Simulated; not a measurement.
# F on a two-dimensional sheet of InSe of the M2X2 type: a line through a two-coordinate scan

Aim: follow the energy of F on a two-dimensional sheet of InSe of the M2X2 type (4 atoms of substrate and one adsorbate in a 1 × 1 cell) along one coordinate, position of F5 along the first surface vector, from above Se3, with the other held at position of F5 along the second surface vector, from above Se3 = 0.222.

Method: DFT PBE+D3(BJ), scalar-relativistic, plane waves, PAW.

9 further runs of the same task are left out: 9 set aside as unsound or not needed. Runs told in other sessions of the task aren't counted.

**1. Starting point**

Symmetry: P1, No. 1, triclinic system. The conventional cell has a = 4.027 Å, b = 4.027 Å, c = 22.386 Å, α = 90.00°, β = 90.00°, γ = 120.00°. In (site symmetry 1) has 3 Se at 2.66 Å and 1 In at 2.80 Å in its first shell of neighbours. Around Se (site symmetry 1) lie 1 F at 2.38 Å and 3 In at 2.66 Å. Se (site symmetry 1) is surrounded by 3 In at 2.66 Å. F (site symmetry 1) has 1 Se at 2.38 Å in its first shell of neighbours.

As a file:

```
In Se F
1.0
     4.02706    0.00000    0.00000
    -2.01353    3.48753    0.00000
     0.00000    0.00000   22.38605
In Se F
2 2 1
Direct
  0.00000 0.00000 0.36141
  0.00000 0.00000 0.23655
  0.33333 0.66667 0.41928
  0.33333 0.66667 0.17868
  0.33333 0.88889 0.51756
```

This is the geometry of the first run shown, built on a cell relaxed beforehand with the same method.

**2. Plan of the line**

Atoms count from 1 in the order of the input.

F is moved over the surface cell at a fixed height above a rigid substrate; the origin of the map has the adsorbate above Se3; the height is held at 2.20 Å.

First coordinate, position of F5 along the first surface vector, from above Se3: 9 values from 0.000 to 0.889, periodic. Second coordinate, position of F5 along the second surface vector, from above Se3: 9 values from 0.000 to 0.889, periodic.

Nothing else is relaxed. Points are written as (first, second).

The two vectors of the plane (Å): (4.027, 0.000, 0.000); (-2.014, 3.487, 0.000).

**3. Grid point (0/9, 2/9) of the map's two axes**

A dipole layer in the vacuum cancels the field that periodic copies would set up if the slab's two faces differ.

The input, input.yaml:

```yaml
crystal:
  lattice:
    - [4.0270577838, 0.0, 0.0]
    - [-2.0135288919, 3.4875343433, 0.0]
    - [0.0, 0.0, 22.3860500679]
  atoms:
    - { symbol: In, position: [0.0, 0.0, 0.3614133557] }
    - { symbol: In, position: [0.0, 0.0, 0.2365505561] }
    - { symbol: Se, position: [0.3333333333, 0.6666666667, 0.4192812059] }
    - { symbol: Se, position: [0.3333333333, 0.6666666667, 0.1786827059] }
    - { symbol: F, position: [0.3333333333, 0.8888888889, 0.5175566941], spin: 1.0 }
basis:
  ecutwfc: 420
kpoints:
  mp_grid: { grid: [9, 9, 1] }
hamiltonian:
  xc: pbe
  pseudopotentials: { kind: paw, paw: { folder: soft_1 } }
  dispersion: d3bj
scf:
  occupations: { method: gaussian, width: 0.05 }
output:
  forces: true
  eigenvalues: true
  populations: true
  write_density: true
  write_potential: true
  elf: true
  volumetric_format: npy
magnetization:
  spin_polarized: true
efield:
  axis: 3
  dipole_correction: true
  ramp_width: 0.04
```

Command:

```sh
$ dft run input.yaml --threads 1 --pin off --max-ram 3072MiB --backend cpu --events-out ev --progress --plain --runs-dir out
```

Log:

```text
Warning: RAYON_NUM_THREADS=1 ignored (pool sized by the plan → 1); use --threads N
Engine: dft, x86_64-unknown-linux-gnu
Pseudopotentials: kind: paw
Pseudopotential: In, paw, valence charge 13, recommended cutoff 420 eV (normal), <dir>
Pseudopotential: Se, paw, valence charge 16, recommended cutoff 420 eV (normal), <dir>
Pseudopotential: F, paw, valence charge 7, recommended cutoff 420 eV (normal), <dir>
Functional definition: PBE
  parameter kappa = 0.804
  parameter beta = 0.06672455060314922
  exchange = pbe_x(kappa = kappa, mu = beta*pi^2/3)
  correlation = pbe_c(beta = beta)
Crystal: 5 atoms, lattice volume = 314.401 Å³
Basis set: ecut = 420 eV, 6195 PW (Γ), exchange–correlation on 54×54×300 points (8 copies of the dense FFT grid, shifted against one another)
Bands: 40, of which v1, the nominal top of the filled ones, is band 33 counted from 1 (32 counted from 0)
Symmetry: 1 space group operations
k-points: 41 of 81 (time reversal used)
Non-local potential: In, projectors of the file, l = 0: 2, l = 1: 2, l = 2: 2, l = 3: 1
Non-local potential: Se, projectors of the file, l = 0: 2, l = 1: 2, l = 2: 3, l = 3: 1
Non-local potential: F, projectors of the file, l = 0: 2, l = 1: 2, l = 2: 1
PAW form: soft (Blöchl's): semilocal exchange-correlation on the pseudo side does not see the compensation charge
PAW one-centre angular grid: In, 590 points (default); XC on 64 Gauss nodes
PAW one-centre angular grid: Se, 590 points (default); XC on 64 Gauss nodes
PAW one-centre angular grid: F, 110 points (default); XC on 64 Gauss nodes
Initial density: superposition of atomic densities (neutral atoms: chi_scale 0, normalization atom)
Starting moments: Σ|m| = 1 μB on 1 of 5 sites
Initial wavefunctions: pseudopotential atomic-orbital guess
Functional: x = pbe(κ = 0.804, μ = 0.2195149727645171), c = pbe(β = 0.06672455060314922)
SCF iter   1: F=—  HF=-22945.051274 eV  |F-HF|=—  |Δ(HF+E_count)|=         —  Δρ=4.01e-2 (↑7.94e-3 ↓4.01e-2)  dr2=1.66e1  dr2_m=1.11e0  M=0.056 μB ∫|m|=0.170 μB  β_m=0.30  ethr=3.10e-3  p=0.000 e·Å  D=4.96e-7 V/Å  ΔV_dip=-0.00 eV  dr2_dipole=4.60e0  V_vac-E_F(+/−)=6.68/6.68 eV  ⟨swp⟩=8.5  Hψ=15608  notcnv=0  defer=9
efield: sawtooth ramp at fractional position 0.8281 (placed from the atoms, in the widest stretch of the axis that holds none; the zero of the levels goes with the place), width 0.0400; the density the first Hamiltonian is built on has a dipole p = 0.000 e·Å; the dipole correction subtracts the counter field D = 4.96e-7 V/Å, which shifts the + side's vacuum level by -0.00 eV against the − side's; the planar-averaged density in the ramp window peaks in size at 1.2e-5 e/Å³
preconditioner: auto → LDOS  [metal: Δε(μ)=0.015 eV  Ē_g=13.264 eV  σ=0.050 eV  W_gap=0.17  n_scr=56 (ndim 8)  ℏωp=13.7 eV  f_vac=0.570  D(μ)=1.68/eV (n_scr^D=6)]
spin=Collinear: LDOS preconditioning applied to the charge; magnetization (m = ρ↑ − ρ↓) channel mixes plain (no charge-response kernel on spin).
SCF iter   2: F=—  HF=-22943.233517 eV  |F-HF|=—  |Δ(HF+E_count)|=    1.82e0  Δρ=2.51e-2 (↑6.20e-3 ↓2.51e-2)  dr2=7.61e0  dr2_m=4.65e-1  M=0.148 μB ∫|m|=0.229 μB  β_m=0.30  ethr=3.10e-3  p=-0.152 e·Å  D=-8.75e-2 V/Å  ΔV_dip=1.96 eV  dr2_dipole=2.29e0  V_vac-E_F(+/−)=8.16/6.20 eV  ⟨swp⟩=2.1  Hψ=5513  notcnv=0  defer=175  κ⁻¹=1.0e0(r=1)
SCF iter   3: F=—  HF=-22943.372257 eV  |F-HF|=—  |Δ(HF+E_count)|=   1.39e-1  Δρ=4.93e-2 (↑1.52e-2 ↓4.93e-2)  dr2=3.29e1  dr2_m=9.08e-1  M=1.107 μB ∫|m|=1.529 μB  β_m=1.00  ethr=3.10e-3  p=-0.489 e·Å  D=-2.82e-1 V/Å  ΔV_dip=6.31 eV  dr2_dipole=1.07e1  V_vac-E_F(+/−)=9.54/3.23 eV  ⟨swp⟩=3.1  Hψ=6651  notcnv=0  defer=156  κ⁻¹=2.4e-3(r=2)
SCF iter   4: F=—  HF=-22941.929987 eV  |F-HF|=—  |Δ(HF+E_count)|=    1.44e0  Δρ=1.91e-2 (↑1.91e-2 ↓1.81e-2)  dr2=2.41e-1  dr2_m=8.97e-1  M=0.954 μB ∫|m|=0.999 μB  β_m=0.30  ethr=3.10e-3  p=-0.306 e·Å  D=-1.76e-1 V/Å  ΔV_dip=3.94 eV  dr2_dipole=1.65e-2  V_vac-E_F(+/−)=9.15/5.22 eV  ⟨swp⟩=2.1  Hψ=5466  notcnv=0  defer=134  κ⁻¹=7.2e-4(r=3)
SCF iter   5: F=—  HF=-22942.191539 eV  |F-HF|=—  |Δ(HF+E_count)|=   2.62e-1  Δρ=1.79e-2 (↑1.43e-2 ↓1.79e-2)  dr2=1.36e-1  dr2_m=6.66e-1  M=0.936 μB ∫|m|=0.993 μB  β_m=0.30  ethr=3.71e-4  p=-0.314 e·Å  D=-1.81e-1 V/Å  ΔV_dip=4.04 eV  dr2_dipole=2.21e-4  V_vac-E_F(+/−)=9.26/5.22 eV  ⟨swp⟩=2.0  Hψ=5788  notcnv=0  defer=144  κ⁻¹=1.2e-4(r=4)
SCF iter   6: F=—  HF=-22942.368160 eV  |F-HF|=—  |Δ(HF+E_count)|=   1.77e-1  Δρ=1.28e-2 (↑1.06e-2 ↓1.28e-2)  dr2=7.36e-2  dr2_m=3.65e-1  M=0.981 μB ∫|m|=1.037 μB  β_m=0.30  ethr=2.10e-4  p=-0.328 e·Å  D=-1.89e-1 V/Å  ΔV_dip=4.23 eV  dr2_dipole=3.44e-3  V_vac-E_F(+/−)=9.41/5.18 eV  ⟨swp⟩=2.0  Hψ=5718  notcnv=0  defer=148  κ⁻¹=7.0e-5(r=5)
SCF iter   7: F=—  HF=-22942.494790 eV  |F-HF|=—  |Δ(HF+E_count)|=   1.27e-1  Δρ=1.03e-2 (↑1.03e-2 ↓4.71e-3)  dr2=2.40e-1  dr2_m=1.47e-1  M=1.000 μB ∫|m|=1.047 μB  β_m=1.00  ethr=1.13e-4  p=-0.362 e·Å  D=-2.09e-1 V/Å  ΔV_dip=4.67 eV  dr2_dipole=6.22e-2  V_vac-E_F(+/−)=9.61/4.94 eV  ⟨swp⟩=2.4  Hψ=5582  notcnv=0  defer=149  κ⁻¹=1.1e-5(r=6)
SCF iter   8: F=—  HF=-22942.550153 eV  |F-HF|=—  |Δ(HF+E_count)|=   5.54e-2  Δρ=2.99e-3 (↑2.99e-3 ↓2.04e-3)  dr2=4.51e-2  dr2_m=1.40e-2  M=1.000 μB ∫|m|=1.065 μB  β_m=0.30  ethr=1.13e-4  p=-0.347 e·Å  D=-2.00e-1 V/Å  ΔV_dip=4.48 eV  dr2_dipole=1.29e-2  V_vac-E_F(+/−)=9.62/5.14 eV  ⟨swp⟩=2.0  Hψ=5993  notcnv=0  defer=153  κ⁻¹=7.4e-6(r=7)
SCF iter   9: F=—  HF=-22942.561178 eV  |F-HF|=—  |Δ(HF+E_count)|=   1.10e-2  Δρ=2.29e-3 (↑2.29e-3 ↓1.51e-3)  dr2=2.67e-2  dr2_m=8.25e-3  M=1.000 μB ∫|m|=1.064 μB  β_m=1.20  ethr=6.94e-5  p=-0.344 e·Å  D=-1.98e-1 V/Å  ΔV_dip=4.43 eV  dr2_dipole=8.23e-3  V_vac-E_F(+/−)=9.59/5.16 eV  ⟨swp⟩=1.5  Hψ=3174  notcnv=0  defer=153
Mixer restart at iter 9: flushing history
spin-set hold released at iteration 9 (site moments contracting): the magnetisation degrees of freedom join the quasi-Newton model from the next iteration; the mixer history was flushed
SCF iter  10: F=—  HF=-22942.563707 eV  |F-HF|=—  |Δ(HF+E_count)|=   2.53e-3  Δρ=1.20e-3 (↑7.07e-4 ↓1.20e-3)  dr2=2.00e-2  dr2_m=2.52e-4  M=1.000 μB ∫|m|=1.068 μB  β_m=0.33  ethr=4.11e-5  p=-0.340 e·Å  D=-1.96e-1 V/Å  ΔV_dip=4.39 eV  dr2_dipole=5.25e-3  V_vac-E_F(+/−)=9.56/5.17 eV  ⟨swp⟩=2.0  Hψ=4095  notcnv=0  defer=153
density mixer auto → msr1: a metal under ldos (density of states about μ 0.52 of a free-electron gas's, 56 screened modes)
SCF iter  11: F=—  HF=-22942.567908 eV  |F-HF|=—  |Δ(HF+E_count)|=   4.20e-3  Δρ=9.85e-4 (↑5.09e-4 ↓9.85e-4)  dr2=9.83e-3  dr2_m=6.01e-4  M=1.000 μB ∫|m|=1.069 μB  β_m=0.66  ethr=3.08e-5  p=-0.337 e·Å  D=-1.94e-1 V/Å  ΔV_dip=4.34 eV  dr2_dipole=2.52e-3  V_vac-E_F(+/−)=9.53/5.19 eV  ⟨swp⟩=1.3  Hψ=3586  notcnv=0  defer=155
SCF iter  12: F=—  HF=-22942.572395 eV  |F-HF|=—  |Δ(HF+E_count)|=   4.49e-3  Δρ=3.68e-4 (↑2.62e-4 ↓3.68e-4)  dr2=6.96e-5  dr2_m=2.44e-4  M=1.000 μB ∫|m|=1.066 μB  β_m=0.83  ethr=1.51e-5  p=-0.328 e·Å  D=-1.89e-1 V/Å  ΔV_dip=4.23 eV  dr2_dipole=1.17e-5  V_vac-E_F(+/−)=9.47/5.24 eV  ⟨swp⟩=2.0  Hψ=5104  notcnv=0  defer=155
SCF iter  13: F=—  HF=-22942.572603 eV  |F-HF|=—  |Δ(HF+E_count)|=   2.08e-4  Δρ=2.75e-4 (↑4.85e-5 ↓2.75e-4)  dr2=2.18e-4  dr2_m=6.66e-5  M=1.000 μB ∫|m|=1.066 μB  β_m=0.92  ethr=1.07e-7  p=-0.330 e·Å  D=-1.90e-1 V/Å  ΔV_dip=4.25 eV  dr2_dipole=1.55e-5  V_vac-E_F(+/−)=9.48/5.23 eV  ⟨swp⟩=3.0  Hψ=5746  notcnv=0  defer=155
SCF iter  14: F=—  HF=-22942.572608 eV  |F-HF|=—  |Δ(HF+E_count)|=   4.37e-6  Δρ=7.18e-5 (↑6.29e-5 ↓7.18e-5)  dr2=1.45e-4  dr2_m=1.72e-6  M=1.000 μB ∫|m|=1.065 μB  β_m=0.76  ethr=1.07e-7  p=-0.329 e·Å  D=-1.90e-1 V/Å  ΔV_dip=4.25 eV  dr2_dipole=4.70e-5  V_vac-E_F(+/−)=9.49/5.24 eV  ⟨swp⟩=3.0  Hψ=5421  notcnv=0  defer=155
SCF iter  15: F=—  HF=-22942.572593 eV  |F-HF|=—  |Δ(HF+E_count)|=   1.47e-5  Δρ=3.41e-5 (↑1.81e-5 ↓3.41e-5)  dr2=1.30e-5  dr2_m=9.16e-7  M=1.000 μB ∫|m|=1.065 μB  β_m=0.67  ethr=1.07e-7  p=-0.331 e·Å  D=-1.90e-1 V/Å  ΔV_dip=4.26 eV  dr2_dipole=3.75e-6  V_vac-E_F(+/−)=9.49/5.23 eV  ⟨swp⟩=2.0  Hψ=4957  notcnv=0  defer=155
SCF iter  16: F=—  HF=-22942.572594 eV  |F-HF|=—  |Δ(HF+E_count)|=   1.13e-6  Δρ=1.87e-5 (↑7.50e-6 ↓1.87e-5)  dr2=2.23e-6  dr2_m=3.45e-7  M=1.000 μB ∫|m|=1.065 μB  β_m=0.58  ethr=2.00e-8  p=-0.331 e·Å  D=-1.90e-1 V/Å  ΔV_dip=4.26 eV  dr2_dipole=1.91e-10  V_vac-E_F(+/−)=9.49/5.23 eV  ⟨swp⟩=2.0  Hψ=3814  notcnv=0  defer=155
SCF iter  17: F=—  HF=-22942.572594 eV  |F-HF|=—  |Δ(HF+E_count)|=   2.07e-7  Δρ=1.11e-5 (↑4.63e-6 ↓1.11e-5)  dr2=8.79e-8  dr2_m=1.51e-7  M=1.000 μB ∫|m|=1.065 μB  β_m=0.79  ethr=1.54e-10  p=-0.331 e·Å  D=-1.90e-1 V/Å  ΔV_dip=4.26 eV  dr2_dipole=4.28e-10  V_vac-E_F(+/−)=9.49/5.23 eV  ⟨swp⟩=20.0  Hψ=29414  notcnv=0
SCF iter  18: F=—  HF=-22942.572595 eV  |F-HF|=—  |Δ(HF+E_count)|=   5.15e-7  Δρ=4.14e-6 (↑1.73e-6 ↓4.14e-6)  dr2=4.71e-8  dr2_m=1.84e-8  M=1.000 μB ∫|m|=1.065 μB  β_m=0.77  ethr=1.35e-10  p=-0.331 e·Å  D=-1.90e-1 V/Å  ΔV_dip=4.26 eV  dr2_dipole=1.03e-10  V_vac-E_F(+/−)=9.49/5.23 eV  ⟨swp⟩=12.8  Hψ=21761  notcnv=0
SCF iter  19: F=-22942.572595 eV  HF=-22942.572595 eV  |F-HF|=1.77e-9  |Δ(HF+E_count)|=   1.65e-8  Δρ=9.05e-7 (↑8.25e-7 ↓9.05e-7)  dr2=4.30e-9  dr2_m=1.37e-9  M=1.000 μB ∫|m|=1.065 μB  ethr=7.24e-11  p=-0.331 e·Å  D=-1.90e-1 V/Å  ΔV_dip=4.26 eV  dr2_dipole=6.92e-11  V_vac-E_F(+/−)=9.49/5.23 eV  ⟨swp⟩=10.5  Hψ=20774  notcnv=0
SCF 1 converged in 19 iterations: F = -22942.572595 eV  dr2 = 4.30e-9
WARN: The output density's exchange-correlation potential varies sharply where the density is thin. Do not read a vacuum level from v_tot or v_xc, or from such a field of the output density. On a cell that repeats whose density bears no net charge and no dipole along the vacuum's axis use v_es (v_loc + v_h of the components); under efield.dipole_correction with no amplitude use v_es + v_field, which holds any external_charges[].barrier, or the levels of the report's work_function block, which leave it out; under a non-zero efield.amplitude the vacuum is tilted and has no level; on a cell that repeats and bears such a dipole with no correction it is tilted too, and efield.dipole_correction with no amplitude gives each side of its ramp a level where efield: is served; in a cell that repeats whose density bears a net charge (total_charge, or a fill off its count) it is curved and has none; of a slab under crystal.periodic whose density bears no net charge use v_es, which has a level on each side, short of where the two are joined; of another it falls or rises all the way out and has none; of a slab beside external_charges read slab_vacuum_level instead, which it has where they leave it neutral. The grid or the basis barely resolves most such structure, and the values can differ between equally converged runs; as a rule a tighter scf.convergence.dr2_threshold does not remove it. Where the density itself ripples (under the LDA too) a higher basis.ecutwfc lessens it. The files hold the spikes' plane waves up to the density's cutoff. Files: v_tot_of_output_density and the like, and their columns of v_z.tsv (output.write_potential); v_xc_of_output_density and the like, and their columns of v_comp_z.tsv (output.write_potential_components). Measured: with its Gaussian average of σ = 0.25 Å subtracted twice, the exchange-correlation potential is over 0.1 eV at 148 of the grid points where the equally averaged density (valence and model cores) is under 1e-3 e/Å³, and 0.474 eV at the most among them, at an averaged density of 8.2e-4 e/Å³. The input density's (outcome.potential() and, of a run that writes arrays, v_tot and v_xc) is over 0.1 eV, so measured, at 139 points of its own thin density, 0.474 eV at the most. See output.write_potential in the manual, Limitations
SCF converged after 19 iterations
Magnetization: 1.0000 μB (33.0000 up, 32.0000 down)
Absolute magnetization: 1.0636 μB (∫|ρ↑−ρ↓|, with the PAW one-centre terms)
Spin contamination: 0.0040 ħ² per cell (⟨S²⟩ above its minimum at these occupations)
Per-site moments (μB) at R_I (Å): [(0.024715981695179128, 1.0978915960300366), (0.024618992604587244, 1.0978915960300366), (0.11030620075944551, 0.9797069613494929), (0.0451479215307513, 1.0978915960300366), (0.5629720654517184, 0.9797069613494929)]
Free energy (F): -22942.572595 eV
Harris-Foulkes:  -22942.572595 eV  (|F-HF|=1.77e-9)
Internal energy: -22942.572594 eV  (E = F + TS)
E sigma→0 (E₀):  -22942.572595 eV
Entropy (-TS):   -0.000000 eV (-0.000 meV/atom)
Fermi energy:    -1.950262 eV
Dipole field:    D = -0.190305 V/Å  (p = -0.330653 e·Å, saw-weighted, corrected)
Work function:   Φ+ = 9.4922 eV   Φ− = 5.2320 eV
Levels:          The Fermi level and band energies are counted from a zero that moves with the ramp; work functions are not
--- Per-component energies (eV) ---
  E_band       = -1503.616421
  E_kinetic    = 848.417425
  E_local      = -45113.631546  (includes V_loc(G=0)·N_el)
  E_nonlocal   = 33.463487
  E_hartree    = 22096.113805
  E_xc         = -529.981268
  E_vxc        = -453.973527  (∫ρ·V_xc dr)
  E_paw        = -12883.127735  (= ΣΔE_a)
  E_vpaw       = -1003.094027  (= ΣTr[D̂ρ^β])
  E_aug_tail   = 0.000162  (compensation charges beyond the density's cutoff)
  E_efield     = 0.031462  (sawtooth field / dipole correction)
  E_vefield    = -7.025718  (∫n·V_field dr)
  E_ewald      = 12607.090250
  E_disp       = -0.948637  (pairwise vdW)
  E_smearing   = -0.000000  (= −TS)
  E_closure    = 0.000000  (closes the sum)
  Σ components = -22942.572595   (vs F -22942.572595, Δ=0.00e0)
--- Forces (eV/Å), atoms counted from 1 ---
  atom   1  In     0.04342236    -0.07135986     0.34616146
  atom   2  In    -0.00876593     0.00895023    -0.08069431
  atom   3  Se    -0.20746461     0.36002524     0.99949983
  atom   4  Se    -0.00022650    -0.00104590    -0.00575624
  atom   5  F      0.17303346    -0.29656296    -1.25920820
  max |Σ_I F_I| component: 6.75e-6 eV/Å
--- Band table (eV; the first three rows and the last of 82) ---
  k-point 0 ↑: bands = ["-49.5809", "-49.5631", "-49.5583", "-49.4960", "-49.4940", "-49.3473", "-49.3472", "-49.3231", "-49.3226", "-49.3137", "-22.3942", "-16.6666", "-16.4917", "-16.4883", "-16.4136", "-16.4124", "-16.3340", "-16.3308", "-16.1806", "-16.1783", "-16.1713", "-15.2071", "-15.0487", "-8.0840", "-6.0653", "-4.5615", "-3.3395", "-3.2681", "-3.1365", "-3.1337", "-2.7624", "-2.6931", "-2.1742", "-0.6752", "0.3033", "2.4270", "2.4323", "2.9293", "3.7567", "3.7622"]
[... 3 lines left out ...]
--- Löwdin populations: 5 sites ---
  site symbol       q [e]    m [muB]
     0     In     12.7877     0.0779
     1     In     12.7561     0.0573
     2     Se     15.8155     0.2015
     3     Se     16.1756     0.0689
     4      F      7.3057     0.5832
  spilling = 0.002453 (of n_electrons = 65.000000)
```

Run time: 97 s. Hardware: 1 thread of Intel Xeon 6975P-C (Granite Rapids), shared host; peak memory 0.99 GiB.

Read from this run: gap on the mesh 0.28 eV (a mesh can miss band crossings, so it may be none); dipole along +c -0.331 e·Å per cell.

Per atom:

```
atom  moment in the atom's sphere (μB)  Löwdin electrons
 In1                              0.02             12.79
 In2                              0.02             12.76
 Se3                              0.11             15.82
 Se4                              0.05             16.18
  F5                              0.56              7.31
```

The Löwdin counts miss 0.16 of the 65 electrons, which the atomic orbitals do not span, so they are no charges.

Density in a lattice plane of the grid's cell (edges 4.03 and 22.39 Å, at 0.333 of the third edge), which holds Se and F.

Values in e/Å³, 12 rows by 6 columns:
```
 0.00  0.00  0.00  0.00  0.00  0.00
 0.00  0.00  0.00  0.00  0.00  0.00
 0.00  0.00  0.00  0.00  0.00  0.00
 0.00  0.00  0.00  0.00  0.00  0.00
 0.01  0.00  0.00  0.00  0.01  0.02
 2.08  0.10  0.01  0.03  0.26  3.74
 0.22  0.07  0.22  1.78 57.09  1.75
 0.10  0.15  0.10  0.06  0.05  0.06
 0.13  0.21  0.13  0.10  0.09  0.10
 0.18  0.05  0.18  1.36 30.46  1.36
 0.00  0.00  0.00  0.01  0.01  0.01
 0.00  0.00  0.00  0.00  0.00  0.00
```
Columns run along the first of these edges and rows up along the second, over one cell in 6 and 12 even steps from the bottom left corner. Atoms in the plane (fractional): Se at (0.67, 0.42), Se at (0.67, 0.18), F at (0.89, 0.52).

ELF in the same plane.

Values, 12 rows by 6 columns:
```
0.00 0.00 0.00 0.00 0.00 0.00
0.00 0.00 0.00 0.00 0.00 0.00
0.00 0.00 0.00 0.00 0.00 0.00
0.00 0.00 0.00 0.00 0.00 0.00
0.05 0.01 0.00 0.01 0.07 0.10
0.84 0.42 0.00 0.03 0.37 0.69
0.60 0.11 0.62 0.73 0.09 0.72
0.24 0.29 0.26 0.16 0.14 0.15
0.22 0.24 0.22 0.29 0.37 0.29
0.60 0.07 0.60 0.75 0.26 0.75
0.05 0.00 0.05 0.30 0.42 0.30
0.00 0.00 0.00 0.00 0.00 0.00
```
Columns run along the first of these edges and rows up along the second, over one cell in 6 and 12 even steps from the bottom left corner. Atoms in the plane (fractional): Se at (0.67, 0.42), Se at (0.67, 0.18), F at (0.89, 0.52).

Both are smooth fields of the valence electrons: close to the nuclei they are not physical.

Spin density (up less down) in a lattice plane of the grid's cell (edges 4.03 and 22.39 Å, at 0.333 of the third edge), which holds Se and F.

Ten even steps from '0' (0.00 e/Å³) to '9' (1.21 e/Å³):
```
000000
000000
000000
000000
000000
000000
000000
000000
100000
000009
000000
000000
000000
000000
000000
000000
000000
000000
000000
000000
```
Columns run along the first of these edges and rows up along the second, over one cell in 6 and 20 even steps from the bottom left corner. Atoms in the plane (fractional): Se at (0.67, 0.42), Se at (0.67, 0.18), F at (0.89, 0.52).

Maxima of ELF outside the ion cores: 0.87 beside Se, off the lines to its neighbours, 1.0 Å from Se; 0.85 beside F, off the lines to its neighbours, 0.6 Å from F; 0.82 on the Se–In line, 0.9 Å from Se.

(Continued in part 2 of 2.)
